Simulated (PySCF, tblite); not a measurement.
# C3H12GeOSi2: geometry, infrared bands and NMR shifts

Wanted: the infrared bands and NMR shifts of C3H12GeOSi2 (`O=CCC[SiH2][SiH2][GeH3]`), by calculation.

Computed with tblite 0.8.0 and PySCF 2.14.0, with density-fitted response routines of our own, on a single molecule in the gas phase. Atoms are numbered from 0 throughout.

## 1. The molecule as given

19 atoms, charge 0, multiplicity 1; geometry from: force field or distance geometry start.

Bonds of the start (Å): O0–C1 1.23, C1–C2 1.52, C2–C3 1.51, C3–Si4 1.89, Si4–Si5 2.23, Si5–Ge6 2.28, C1–H7 1.08, C2–H8 1.10, C2–H9 1.14, C3–H10 1.12, C3–H11 1.09, Si4–H12 1.47, Si4–H13 1.47, Si5–H14 1.47, Si5–H15 1.50, Ge6–H16 1.58, Ge6–H17 1.56, Ge6–H18 1.51.

## 2. Optimising the geometry with GFN2-xTB

Job settings and geometry (Å):

```
{"job": {"kind": "relax", "xc": "GFN2-xTB", "basis": "xTB"}, "charge": 0, "multiplicity": 1}
O     -3.032800    -0.215600    -1.755100
C     -2.445900     0.748600    -1.276000
C     -2.195800     0.730400     0.218700
C     -1.646500    -0.624700     0.581000
Si    -0.008000    -0.866700    -0.322700
Si     1.424300     0.470700     0.742700
Ge     3.542200     0.444000    -0.103100
H     -2.064200     1.590800    -1.837000
H     -1.527200     1.551100     0.523300
H     -3.210600     0.821000     0.720200
H     -1.361800    -0.573500     1.660500
H     -2.338100    -1.455100     0.425000
H      0.454700    -2.253800    -0.150100
H     -0.143400    -0.565700    -1.750200
H      0.837600     1.821300     0.748200
H      1.445300     0.015100     2.167200
H      4.374300    -0.590900     0.756200
H      4.218200     1.812600     0.231800
H      3.667900     0.179800    -1.587900
```

Run with:

```console
> OMP_NUM_THREADS=1 python probes_run.py task.json out
```

This one command runs all jobs of the session in turn.

Log:

```text
step      E/eV     max force
  0    -596.55264    2.792
  1    -596.71054    2.737
  2    -596.80552    0.830
  3    -596.85771    0.623
  4    -596.92875    0.599
  5    -596.95452    0.476
  6    -596.99137    0.290
  7    -597.00262    0.259
  8    -597.02393    0.421
  9    -597.03712    0.386
 10    -597.04945    0.281
 11    -597.05736    0.312
 12    -597.06367    0.260
 13    -597.06958    0.177
 14    -597.07544    0.194
 15    -597.08072    0.157
 16    -597.08551    0.166
 17    -597.08929    0.157
 18    -597.09262    0.152
 19    -597.09640    0.145
 20    -597.10024    0.153
 21    -597.10381    0.153
 22    -597.10741    0.156
 23    -597.11132    0.160
 24    -597.11558    0.151
 25    -597.11969    0.156
 26    -597.12264    0.104
 27    -597.12460    0.098
 28    -597.12643    0.109
 29    -597.12844    0.143
 30    -597.13047    0.117
 31    -597.13233    0.101
 32    -597.13408    0.108
 33    -597.13588    0.099
 34    -597.13755    0.077
 35    -597.13883    0.083
 36    -597.13996    0.081
 37    -597.14132    0.126
 38    -597.14311    0.157
 39    -597.14503    0.123
 40    -597.14660    0.095
 41    -597.14780    0.098
 42    -597.14899    0.109
 43    -597.15048    0.123
 44    -597.15224    0.095
 45    -597.15428    0.126
 46    -597.15685    0.156
 47    -597.16042    0.162
 48    -597.15928    0.587
 49    -597.16698    0.214
 50    -597.16956    0.137
 51    -597.17401    0.220
 52    -597.17596    0.169
 53    -597.18042    0.160
 54    -597.18308    0.108
 55    -597.18510    0.180
 56    -597.18709    0.177
 57    -597.18950    0.139
 58    -597.19286    0.234
 59    -597.19434    0.140
 60    -597.19553    0.163
 61    -597.19675    0.092
 62    -597.19775    0.124
 63    -597.19885    0.072
 64    -597.19972    0.065
 65    -597.20049    0.083
 66    -597.20082    0.065
 67    -597.20127    0.049
 68    -597.20165    0.055
 69    -597.20206    0.056
 70    -597.20245    0.076
 71    -597.20305    0.092
 72    -597.20383    0.103
 73    -597.20465    0.096
 74    -597.20524    0.070
 75    -597.20575    0.069
 76    -597.20622    0.059
 77    -597.20698    0.076
 78    -597.20740    0.060
 79    -597.20769    0.039
 80    -597.20787    0.038
 81    -597.20804    0.028
 82    -597.20819    0.029
 83    -597.20836    0.033
 84    -597.20855    0.041
 85    -597.20876    0.047
 86    -597.20895    0.049
 87    -597.20907    0.029
 88    -597.20916    0.027
 89    -597.20926    0.031
 90    -597.20936    0.025
 91    -597.20948    0.034
 92    -597.20959    0.021
 93    -597.20971    0.029
 94    -597.20984    0.034
 95    -597.20998    0.031
 96    -597.21015    0.057
 97    -597.21033    0.042
 98    -597.21051    0.038
 99    -597.21066    0.027
100    -597.21077    0.024
101    -597.21089    0.027
102    -597.21110    0.040
103    -597.21143    0.051
104    -597.21176    0.039
105    -597.21194    0.027
106    -597.21201    0.040
107    -597.21205    0.027
108    -597.21213    0.030
109    -597.21228    0.042
110    -597.21247    0.040
111    -597.21261    0.024
112    -597.21268    0.024
113    -597.21274    0.023
114    -597.21285    0.040
115    -597.21309    0.064
116    -597.21357    0.093
117    -597.21430    0.131
118    -597.21499    0.108
119    -597.21443    0.522
120    -597.21640    0.049
121    -597.21697    0.045
122    -597.21752    0.663
123    -597.21983    0.074
124    -597.22203    0.108
125    -597.22228    0.828
126    -597.22545    0.173
127    -597.22682    0.212
128    -597.22688    0.702
129    -597.22968    0.272
130    -597.23096    0.227
131    -597.23635    0.583
132    -597.23980    0.191
133    -597.24247    0.187
134    -597.25080    0.578
135    -597.25861    0.354
136    -597.26664    0.310
137    -597.27611    0.449
138    -597.28841    0.709
139    -597.30061    0.210
140    -597.30972    0.317
141    -597.31380    0.191
142    -597.31790    0.146
143    -597.32127    0.151
144    -597.32600    0.158
145    -597.32995    0.179
146    -597.33376    0.174
147    -597.33592    0.178
148    -597.33677    0.138
149    -597.33796    0.097
150    -597.33866    0.061
151    -597.33914    0.064
152    -597.33956    0.053
153    -597.33994    0.069
154    -597.34029    0.070
155    -597.34068    0.075
156    -597.34106    0.070
157    -597.34137    0.068
158    -597.34164    0.067
159    -597.34194    0.070
160    -597.34234    0.082
161    -597.34288    0.105
162    -597.34357    0.121
163    -597.34442    0.123
164    -597.34527    0.101
165    -597.34587    0.078
166    -597.34615    0.052
167    -597.34627    0.029
168    -597.34634    0.018
169    -597.34639    0.017
170    -597.34645    0.022
171    -597.34651    0.025
172    -597.34658    0.017
173    -597.34663    0.012
174    -597.34667    0.011
175    -597.34669    0.014
176    -597.34672    0.013
177    -597.34674    0.012
178    -597.34676    0.014
179    -597.34677    0.011
180    -597.34678    0.009
```

The steps of the relaxation: (not every step is listed)

| step | energy from step 0 (eV) | largest force (eV/Å) |
| --- | --- | --- |
| 0 | 0.0000 | 2.7920 |
| 1 | -0.1579 | 2.7374 |
| 2 | -0.2529 | 0.8298 |
| 3 | -0.3051 | 0.6232 |
| 4 | -0.3761 | 0.5986 |
| 5 | -0.4019 | 0.4761 |
| 6 | -0.4387 | 0.2902 |
| 7 | -0.4500 | 0.2588 |
| 8 | -0.4713 | 0.4206 |
| 24 | -0.5629 | 0.1506 |
| 40 | -0.5940 | 0.0953 |
| 56 | -0.6345 | 0.1769 |
| 72 | -0.6512 | 0.1030 |
| 88 | -0.6565 | 0.0267 |
| 104 | -0.6591 | 0.0394 |
| 120 | -0.6638 | 0.0490 |
| 136 | -0.7140 | 0.3098 |
| 152 | -0.7869 | 0.0534 |
| 168 | -0.7937 | 0.0184 |
| 175 | -0.7940 | 0.0139 |
| 176 | -0.7941 | 0.0135 |
| 177 | -0.7941 | 0.0122 |
| 178 | -0.7941 | 0.0139 |
| 179 | -0.7941 | 0.0110 |
| 180 | -0.7941 | 0.0091 |

Close pairs (by a distance rule), those that changed most:

| bond | before (Å) | after (Å) | change (Å) |
| --- | --- | --- | --- |
| Si4–Si5 | 2.231 | 2.319 | +0.088 |
| Ge6–H16 | 1.582 | 1.502 | -0.079 |
| Ge6–H17 | 1.563 | 1.505 | -0.058 |
| Si5–Ge6 | 2.281 | 2.333 | +0.053 |
| C2–H9 | 1.136 | 1.093 | -0.043 |
| C3–Si4 | 1.887 | 1.918 | +0.031 |
| C3–H10 | 1.118 | 1.089 | -0.029 |
| C1–C2 | 1.516 | 1.491 | -0.025 |

The final coordinates are the input of the step that follows.

## 3. Infrared spectrum with GFN2-xTB

Job settings and geometry (Å):

```
{"job": {"kind": "ir", "xc": "GFN2-xTB", "basis": "xTB"}, "charge": 0, "multiplicity": 1}
O     -1.157147     0.784014    -1.645389
C     -2.077876     1.136855    -0.959009
C     -2.383339     0.550592     0.377070
C     -1.825133    -0.859781     0.505696
Si    -0.029964    -1.052440    -0.141377
Si     1.304383     0.755892     0.428977
Ge     3.525585     0.422101    -0.202737
H     -2.745776     1.952672    -1.289611
H     -1.898723     1.211385     1.106255
H     -3.458627     0.593453     0.568511
H     -1.872644    -1.161865     1.550776
H     -2.472619    -1.542369    -0.044616
H      0.452950    -2.228444     0.626447
H     -0.007891    -1.514690    -1.529774
H      0.878346     2.054864    -0.112373
H      1.306754     0.992306     1.885443
H      4.166199    -0.810527     0.369664
H      4.511000     1.495160     0.173290
H      3.774718     0.260401    -1.674707
```

Log:

```text
mode    cm-1     km/mol
  1      -9.6      0.09
  2      18.1      0.04
  3      59.6      2.26
  4      85.7      1.02
  5     100.5      2.50
  6     124.3     15.46
  7     163.1     23.45
  8     204.8      7.17
  9     312.9     41.80
 10     329.6     14.53
 11     341.6     11.99
 12     380.1     16.87
 13     388.6      6.23
 14     463.5      4.90
 15     486.3     19.89
 16     559.0     75.02
 17     582.7      2.06
 18     599.4     11.97
 19     632.1    866.90
 20     666.9     58.15
 21     728.0     75.41
 22     773.6     46.97
 23     808.6    283.15
 24     816.4    403.86
 25     849.6    187.28
 26     875.1    157.59
 27     898.8    159.96
 28     900.3    113.19
 29     941.8      6.97
 30     962.1     16.97
 31    1091.5      8.44
 32    1108.2      7.77
 33    1186.0      5.36
 34    1270.0     10.24
 35    1319.0      9.20
 36    1356.6     13.38
 37    1430.9     21.97
 38    1488.5      1.64
 39    1769.0    198.22
 40    1910.6    301.21
 41    1998.2    504.54
 42    2012.4    393.20
 43    2071.3    341.85
 44    2133.6    372.93
 45    2177.3    357.09
 46    2243.8    268.69
 47    2793.6    129.25
 48    2917.8     11.39
 49    2963.2     34.48
 50    2991.7     41.32
 51    3007.8     21.30
```

The strongest bands and the atoms that carry them (share of the mass-weighted mode):

| cm⁻¹ | km/mol | atoms |
| --- | --- | --- |
| 632 | 866.9 | H14 33 %, H15 30 %, H12 18 % |
| 816 | 403.9 | H15 14 %, H14 14 %, H17 10 % |
| 1911 | 301.2 | H17 45 %, H16 28 %, H18 26 % |
| 1998 | 504.5 | H17 53 %, H16 31 %, H18 15 % |
| 2012 | 393.2 | H18 58 %, H16 39 % |
| 2071 | 341.9 | H12 94 % |
| 2134 | 372.9 | H15 94 % |
| 2177 | 357.1 | H14 94 % |

## 4. Shielding tensors: PBE0/pcSseg-1

Settings changed since step 3:

```diff
@@ -1,2 +1,2 @@
-{"job": {"kind": "ir", "xc": "GFN2-xTB", "basis": "xTB"}, "charge": 0, "multiplicity": 1}
+{"job": {"kind": "nmr", "xc": "PBE0", "basis": "pcSseg-1"}, "charge": 0, "multiplicity": 1}
 O     -1.157147     0.784014    -1.645389
```

Method: GIAO PBE0/pcSseg-1 NMR shielding, non-relativistic, gas phase.

Log:

```text
coarse grid: 70624 points
cycle   1  E = -2851.5890155597  dE = -9.905e-02  |g| = 1.100e+00  |ddm| = 3.917e+00
cycle   2  E = -2851.2283086166  dE =  3.607e-01  |g| = 1.714e+00  |ddm| = 1.971e+00
cycle   3  E = -2851.7070700608  dE = -4.788e-01  |g| = 3.951e-01  |ddm| = 1.641e+00
cycle   4  E = -2851.7335194632  dE = -2.645e-02  |g| = 7.909e-02  |ddm| = 2.989e-01
cycle   5  E = -2851.7343221526  dE = -8.027e-04  |g| = 1.619e-02  |ddm| = 7.414e-02
cycle   6  E = -2851.7343870717  dE = -6.492e-05  |g| = 4.930e-03  |ddm| = 2.400e-02
cycle   7  E = -2851.7343925263  dE = -5.455e-06  |g| = 1.189e-03  |ddm| = 5.442e-03
final grid: 146192 points
cycle   8  E = -2851.7344549361  dE =  2.910e-07  |g| = 1.914e-03  |ddm| = 3.744e-03
cycle   9  E = -2851.7344532688  dE =  1.667e-06  |g| = 3.610e-03  |ddm| = 3.805e-03
cycle  10  E = -2851.7344555947  dE = -2.326e-06  |g| = 3.623e-04  |ddm| = 2.533e-03
cycle  11  E = -2851.7344556202  dE = -2.548e-08  |g| = 2.860e-05  |ddm| = 2.870e-04
cycle  12  E = -2851.7344556204  dE = -1.919e-10  |g| = 6.640e-06  |ddm| = 4.488e-05
converged SCF energy = -2851.7344556204

GIAO shielding tensors (ppm)
atom      isotropic    diamagn.    paramagn.     s11        s22        s33       span
  0 O     -342.303     406.290    -748.593   -932.641   -453.159    358.890   1291.532
  1 C      -27.080     248.153    -275.233   -122.338    -55.296     96.394    218.732
  2 C      143.423     255.495    -112.072    120.868    139.191    170.211     49.343
  3 C      181.641     252.828     -71.187    176.693    179.125    189.105     12.411
  4 Si     420.354     879.792    -459.438    387.558    404.043    469.461     81.902
  5 Si     468.634     881.291    -412.657    433.584    483.275    489.043     55.459
  6 Ge    1706.974    2755.363   -1048.389   1676.755   1693.083   1751.084     74.329
  7 H       21.621      26.980      -5.358     19.290     20.557     25.017      5.728
  8 H       29.424      32.320      -2.897     25.278     29.699     33.294      8.017
  9 H       28.625      29.534      -0.908     24.036     27.065     34.775     10.739
 10 H       30.916      31.718      -0.802     26.106     28.849     37.792     11.686
 11 H       30.770      30.873      -0.102     25.264     28.809     38.239     12.975
 12 H       27.535      30.371      -2.836     23.331     26.565     32.708      9.377
 13 H       26.989      30.283      -3.294     23.808     25.398     31.759      7.951
 14 H       28.647      30.168      -1.522     24.182     28.001     33.756      9.574
 15 H       28.245      29.828      -1.583     23.844     27.066     33.825      9.981
 16 H       28.616      28.799      -0.183     21.848     23.317     40.682     18.834
 17 H       28.453      28.171       0.283     21.661     22.458     41.241     19.579
 18 H       28.546      28.880      -0.334     21.758     23.232     40.646     18.888
```

Run time: 84 s. Hardware: 1 thread of Arm Neoverse N1, shared host; peak memory 1.1 GiB.

Shifts follow as δ = σ(reference) − σ, with reference shieldings (ppm) from runs at the same level and on the same kind of geometry: 1H TMS 31.72, 13C TMS 186.9, 29Si TMS 349.2, 17O H2O 336.1, 73Ge GeMe4 1331. The references are single molecules in the gas phase, so shifts against H2O, NH3, PH3, H3PO4 or CFCl3 are not on the usual liquid scales and can be off by tens of ppm. Atoms listed in one row are averaged.

| atoms | environment | σ (ppm) | δ (ppm) |
| --- | --- | --- | --- |
| C1 | aldehyde carbonyl carbon | -27.1 | 214.0 |
| C2 | sp3 CH2 α to a carbonyl | 143.4 | 43.5 |
| C3 | sp3 CH2 bonded to Si | 181.6 | 5.3 |
| H7 | hydrogen on an aldehyde carbonyl carbon | 21.62 | 10.10 |
| H12, H13 | hydrogen on a silicon bonded to C, Si | 27.26 | 4.46 |
| H14, H15 | hydrogen on a silicon bonded to Ge, Si | 28.45 | 3.27 |
| H16, H17, H18 | hydrogen on a germanium bonded to Si | 28.54 | 3.18 |
| H8, H9 | hydrogen on an sp3 CH2 α to a carbonyl | 29.02 | 2.69 |
| H10, H11 | hydrogen on an sp3 CH2 bonded to Si | 30.84 | 0.87 |
| O0 | aldehyde oxygen | -342.3 | 678.4 |
| Si4 | silicon bonded to C, Si, 2 H | 420.4 | -71.2 |
| Si5 | silicon bonded to Ge, Si, 2 H | 468.6 | -119.5 |
| Ge6 | germanium bonded to Si, 3 H | 1707 | -376 |

The run also stored atomic charges by several schemes (e):

| atoms | Mulliken | IAO | Hirshfeld | ESP fit |
| --- | --- | --- | --- | --- |
| O0 | -0.37 | -0.38 | -0.16 | -0.45 |
| C1 | 0.26 | 0.27 | 0.15 | 0.47 |
| C2 | -0.30 | -0.31 | -0.07 | -0.12 |
| C3 | -0.51 | -0.52 | -0.16 | -0.05 |
| Si4 | 0.37 | 0.48 | 0.22 | 0.29 |
| Si5 | 0.16 | 0.15 | 0.14 | 0.16 |
| Ge6 | -0.15 | 0.19 | 0.19 | 0.08 |

Mayer bond orders: O0–C1 1.94, C1–C2 0.99, C2–C3 1.04, C3–Si4 0.87, Si4–Si5 0.90, Si5–Ge6 0.92.

## 5. Summary of results

| quantity | value |
| --- | --- |
| strongest single infrared mode (GFN2-xTB) | 632 cm⁻¹, 867 km/mol |
| zero-point energy (GFN2-xTB) | 80.5 kcal/mol |
| 13C shifts against TMS (PBE0/pcSseg-1) | 214.0, 43.5, 5.3 ppm |
| 1H shifts against TMS (PBE0/pcSseg-1, means over atoms taken as alike) | 10.10, 4.46, 3.27, 3.18, 2.69, 0.87 ppm |
| 17O shifts against H2O (PBE0/pcSseg-1) | 678.4 ppm |
| 29Si shifts against TMS (PBE0/pcSseg-1) | -71.2, -119.5 ppm |
| 73Ge shifts against GeMe4 (PBE0/pcSseg-1) | -376 ppm |

Over 180 steps the energy fell by 0.794 eV; of the close pairs, Si4–Si5 changed most, 2.231 to 2.319 Å. The lowest mode is slightly imaginary (10i cm⁻¹), a soft motion within the noise of the Hessian, so the minimum is not strictly shown. The strongest single mode, at 632 cm⁻¹, is carried by H14, H15, H12. GFN2-xTB is a fitted tight-binding method: band positions and strengths are rough. Its intensities can rank the bands wrongly. C1 (aldehyde carbonyl carbon) lies farthest downfield among carbon, at 214.0 ppm; low-lying n→π* states of the double bond to the heteroatom give a large paramagnetic term (-275 ppm). The most deshielded hydrogen is H7 (hydrogen on an aldehyde carbonyl carbon), at 10.10 ppm: deshielded by the polar, anisotropic C=O bond. At PBE0/pcSseg-1: Shielding is most anisotropic at O0 (span 1292 ppm, paramagnetic term -749 ppm). Spin-orbit coupling is left out, which matters for shieldings and couplings at and beside the heavy atoms.
